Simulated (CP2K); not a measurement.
# WO3 (tungsten trioxide) at PBE0/TZV2P-MOLOPT-PBE0-GTH (core potential)

Aim: the energy change on altering one bond length of WO3 (tungsten trioxide) at PBE0/TZV2P-MOLOPT-PBE0-GTH (core potential), from 2 runs. 

The results are computed with CP2K 2026.2.

7 further runs of the same task are left out: 2 that didn't finish, 5 set aside as unsound or not needed.

### 1 The molecule

The species is WO3 (4 atoms), meant as a singlet with charge 0. As SMILES, `[O]=[W](=[O])=[O]`. The shape is that of a PBE0-D4/def2-TZVP optimisation.

Bond lengths: O1–W2 1.716 Å, W2–O3 1.716 Å, W2–O4 1.716 Å. Angles: O1–W2–O3 107.5°, O1–W2–O4 107.5°, O3–W2–O4 107.5°.

### 2 A single-point energy at PBE0/TZV2P-MOLOPT-PBE0-GTH (core potential)

calc.inp

```
&global
 project calc
 run_type ENERGY
 print_level MEDIUM
&end global
&force_eval
 method QUICKSTEP
 &dft
  basis_set_file_name BASIS_MOLOPT_UZH
  basis_set_file_name BASIS_ADMM_UZH
  potential_file_name POTENTIAL_UZH
  ! Quickstep
  &qs
   method GPW
   eps_default 1.0E-10
  &end qs
  &mgrid
   cutoff 400
   rel_cutoff 50
   ngrids 4
  &end mgrid
  &poisson
   periodic NONE
   poisson_solver MULTIPOLE
  &end poisson
  &scf
   scf_guess ATOMIC
   eps_scf 1.0E-06
   max_scf 30
   &ot
    minimizer CG
    preconditioner FULL_ALL
   &end ot
   &outer_scf
    eps_scf 1.0E-06
    max_scf 5
   &end outer_scf
  &end scf
  ! exchange and correlation
  &xc
   &xc_functional
    &pbe
     scale_x 0.75
     scale_c 1.0
    &end pbe
   &end xc_functional
   ! exact exchange
   &hf
    fraction 0.25
    &screening
     eps_schwarz 1.0E-09
    &end screening
    &memory
     max_memory 1050
    &end memory
   &end hf
  &end xc
  &auxiliary_density_matrix_method
   admm_type ADMMS
   exch_correction_func PBEX
  &end auxiliary_density_matrix_method
  &print
   &moments
    periodic F
    reference COM
    max_moment 1
   &end moments
   &mo_cubes
    nlumo 5
    nhomo -1
    write_cube F
   &end mo_cubes
   &hirshfeld OFF
   &end hirshfeld
  &end print
 &end dft
 &subsys
  ! vacuum box
  &cell
   abc 8.5 9.2 9.6
   periodic NONE
  &end cell
  &coord
   UNIT bohr
   O     -0.4488100     0.5011554     2.9385241
   W     -0.6923957    -0.5361153    -0.1232101
   O      2.0252195    -2.1605239    -0.8199522
   O     -0.7789451     2.0815333    -2.0339122
  &end coord
  &topology
   &center_coordinates
   &end center_coordinates
  &end topology
  &kind O
   basis_set ORB TZV2P-MOLOPT-PBE0-GTH-q6
   basis_set AUX_FIT admm-tzp-q6
   potential GTH-PBE0-q6
  &end kind
  &kind W
   basis_set ORB TZV2P-MOLOPT-PBE0-GTH-q14
   basis_set AUX_FIT admm-tzp-q14
   potential GTH-PBE0-q14
  &end kind
 &end subsys
&end force_eval
```

The run is started by

```bash
$ OMP_NUM_THREADS=1 cp2k.psmp -i calc.inp -o calc.out
```

The program printed:

```text
CP2K| version string:                                       CP2K version 2026.2
[...]
 GLOBAL| Method name                                                        CP2K
[...]
 GLOBAL| Run type                                                         ENERGY
[...]
 DFT| Spin restricted Kohn-Sham (RKS) calculation                            RKS
 DFT| Multiplicity                                                             1
[...]
 DFT| Charge                                                                   0
[...]
 FUNCTIONAL| PBE:
 QS| Method:                                                                 GPW
[...]
 QS| Density cutoff [a.u.]:                                                200.0
[...]
 QS| Relative density cutoff [a.u.]:                                        25.0
[...]
                             - Atoms:                                          4
[...]
                             - Spherical basis functions:                    129
[...]
 Number of electrons:                                                         32
[...]
     1 OT CG       0.15E+00    3.4     0.21393052      -110.6459184676 -1.11E+02
[...]
    10 OT CG       0.19E+00    2.0     0.00000051      -116.1142887393 -3.81E-10
  *** SCF run converged in    10 steps ***
[...]
  Overlap energy of the core charge distribution:               0.00000369377883
  Self energy of the core charge distribution:               -225.87480280568769
  Core Hamiltonian energy:                                     57.07497975256979
  Hartree energy:                                              70.59436849918485
  Exchange-correlation energy:                                -13.80158736313449
  Hartree-Fock Exchange energy:                                -4.10725051604674
  Total energy:                                              -116.11428873933545
[...]
                     Mulliken Population Analysis
 #  Atom  Element  Kind  Atomic population                           Net charge
       1     O        1          6.478251                             -0.478251
       2     W        2         12.560268                              1.439732
       3     O        1          6.481351                             -0.481351
       4     O        1          6.480130                             -0.480130
 # Total charge                             32.000000                  0.000000
[...]
  Dipole moment [Debye]
    X= -0.4692655E+01 Y= -0.3322440E+01 Z= -0.7435995E+00  Total=      5.7976337
[...]
 WARNING : did not converge in ot_eigensolver
 number of iterations          299  exceeded maximum
 current gradient / target gradient   1.3500717923336185E-004  /    1.0000000000000001E-005
[...]
 HOMO - LUMO gap [eV] :    4.005643
 ENERGY| Total FORCE_EVAL ( QS ) energy [hartree]           -116.114288739335450
[...]
```

Wall time 2.3 min (1 thread of Arm Neoverse V1, shared host); peak memory 0.81 GiB.

### 3 The distorted shape at the same level

qs.inp

```
&GLOBAL
   PROJECT_NAME qs
   RUN_TYPE ENERGY
   PRINT_LEVEL MEDIUM
&END GLOBAL

&FORCE_EVAL
   METHOD QUICKSTEP
   &DFT
      BASIS_SET_FILE_NAME BASIS_MOLOPT_UZH
      BASIS_SET_FILE_NAME BASIS_ADMM_UZH
      POTENTIAL_FILE_NAME POTENTIAL_UZH
      &QS
         METHOD GPW
         EPS_DEFAULT 1.0E-10
      &END QS
      &MGRID
         CUTOFF 400
         REL_CUTOFF 50
         NGRIDS 4
      &END MGRID
      &POISSON
         PERIODIC NONE
         POISSON_SOLVER MULTIPOLE
      &END POISSON
      &SCF
         SCF_GUESS ATOMIC
         EPS_SCF 1.0E-06
         MAX_SCF 40
         &OT
            MINIMIZER DIIS
            PRECONDITIONER FULL_ALL
         &END OT
         &OUTER_SCF
            EPS_SCF 1.0E-06
            MAX_SCF 8
         &END OUTER_SCF
      &END SCF
      &XC
         &XC_FUNCTIONAL
            &PBE
               SCALE_X 0.75
               SCALE_C 1.0
            &END PBE
         &END XC_FUNCTIONAL
         &HF
            FRACTION 0.25
            &SCREENING
               EPS_SCHWARZ 1.0E-09
            &END SCREENING
            &MEMORY
               MAX_MEMORY 1050
            &END MEMORY
         &END HF
      &END XC
      &AUXILIARY_DENSITY_MATRIX_METHOD
         ADMM_TYPE ADMMS
         EXCH_CORRECTION_FUNC PBEX
      &END AUXILIARY_DENSITY_MATRIX_METHOD
      &PRINT
         &MOMENTS
            PERIODIC F
            REFERENCE COM
            MAX_MOMENT 1
         &END MOMENTS
         &MO_CUBES
            NLUMO 1
            NHOMO -1
            WRITE_CUBE F
         &END MO_CUBES
         &HIRSHFELD OFF
         &END HIRSHFELD
      &END PRINT
   &END DFT
   &SUBSYS
      &CELL
         ABC 8.9 9.5 9.6
         PERIODIC NONE
      &END CELL
      &COORD
         O     -0.668958     0.523097     1.665617
         W     -0.797858    -0.025803     0.045417
         O      1.071700    -1.143300    -0.433900
         O     -0.843658     1.359397    -0.965683
      &END COORD
      &TOPOLOGY
         &CENTER_COORDINATES
         &END CENTER_COORDINATES
      &END TOPOLOGY
      &KIND O
         BASIS_SET ORB TZV2P-MOLOPT-PBE0-GTH-q6
         BASIS_SET AUX_FIT admm-tzp-q6
         POTENTIAL GTH-PBE0-q6
      &END KIND
      &KIND W
         BASIS_SET ORB TZV2P-MOLOPT-PBE0-GTH-q14
         BASIS_SET AUX_FIT admm-tzp-q14
         POTENTIAL GTH-PBE0-q14
      &END KIND
   &END SUBSYS
&END FORCE_EVAL
```

The run is started by

```bash
$ OMP_NUM_THREADS=1 cp2k.psmp qs.inp > qs.out
```

The program printed:

```text
CP2K| version string:                                       CP2K version 2026.2
[...]
 GLOBAL| Method name                                                        CP2K
[...]
 GLOBAL| Run type                                                         ENERGY
[...]
 DFT| Spin restricted Kohn-Sham (RKS) calculation                            RKS
 DFT| Multiplicity                                                             1
[...]
 DFT| Charge                                                                   0
[...]
 FUNCTIONAL| PBE:
 QS| Method:                                                                 GPW
[...]
 QS| Density cutoff [a.u.]:                                                200.0
[...]
 QS| Relative density cutoff [a.u.]:                                        25.0
[...]
                             - Atoms:                                          4
[...]
                             - Spherical basis functions:                    129
[...]
 Number of electrons:                                                         32
[...]
     1 OT DIIS     0.15E+00    3.7     0.23900823      -110.2481667321 -1.10E+02
[...]
    19 OT DIIS     0.15E+00    2.0     0.00000076      -115.9932783015 -1.04E-09
  *** SCF run converged in    19 steps ***
[...]
  Overlap energy of the core charge distribution:               0.00000246212921
  Self energy of the core charge distribution:               -225.87480280568769
  Core Hamiltonian energy:                                     56.35177027154425
  Hartree energy:                                              71.18597319595439
  Exchange-correlation energy:                                -13.62293346171913
  Hartree-Fock Exchange energy:                                -4.03328796373915
  Total energy:                                              -115.99327830151816
[...]
                     Mulliken Population Analysis
 #  Atom  Element  Kind  Atomic population                           Net charge
       1     O        1          6.415434                             -0.415434
       2     W        2         12.579699                              1.420301
       3     O        1          6.587574                             -0.587574
       4     O        1          6.417292                             -0.417292
 # Total charge                             32.000000                 -0.000000
[...]
  Dipole moment [Debye]
    X= -0.5844963E+01 Y= -0.1782442E+01 Z= -0.1743399E+00  Total=      6.1131897
[...]
 HOMO - LUMO gap [eV] :    2.440920
 ENERGY| Total FORCE_EVAL ( QS ) energy [hartree]           -115.993278301518160
[...]
```

Run time: 2.3 min. Hardware: 1 thread of Arm Neoverse V1, shared host; peak memory 0.81 GiB.

### 4 What came out

Level: PBE0/TZV2P-MOLOPT-PBE0-GTH (core potential).

| quantity | value |
| --- | --- |
| first shape: total energy | -116.11429 Eh |
| first shape: dipole moment | 5.80 D |
| first shape: HOMO energy | -8.84 eV |
| first shape: LUMO energy | -4.84 eV |
| first shape: HOMO–LUMO gap | 4.01 eV |
| distorted shape: total energy | -115.99328 Eh |
| distorted shape: dipole moment | 6.11 D |
| distorted shape: HOMO energy | -7.86 eV |
| distorted shape: LUMO energy | -5.42 eV |
| distorted shape: HOMO–LUMO gap | 2.44 eV |
| energy change with the W2–O3 bond stretched from 1.716 to 2.230 Å | 3.293 eV |

With the W2–O3 bond stretched from 1.716 to 2.230 Å the energy rises by 3.29 eV (318 kJ/mol).
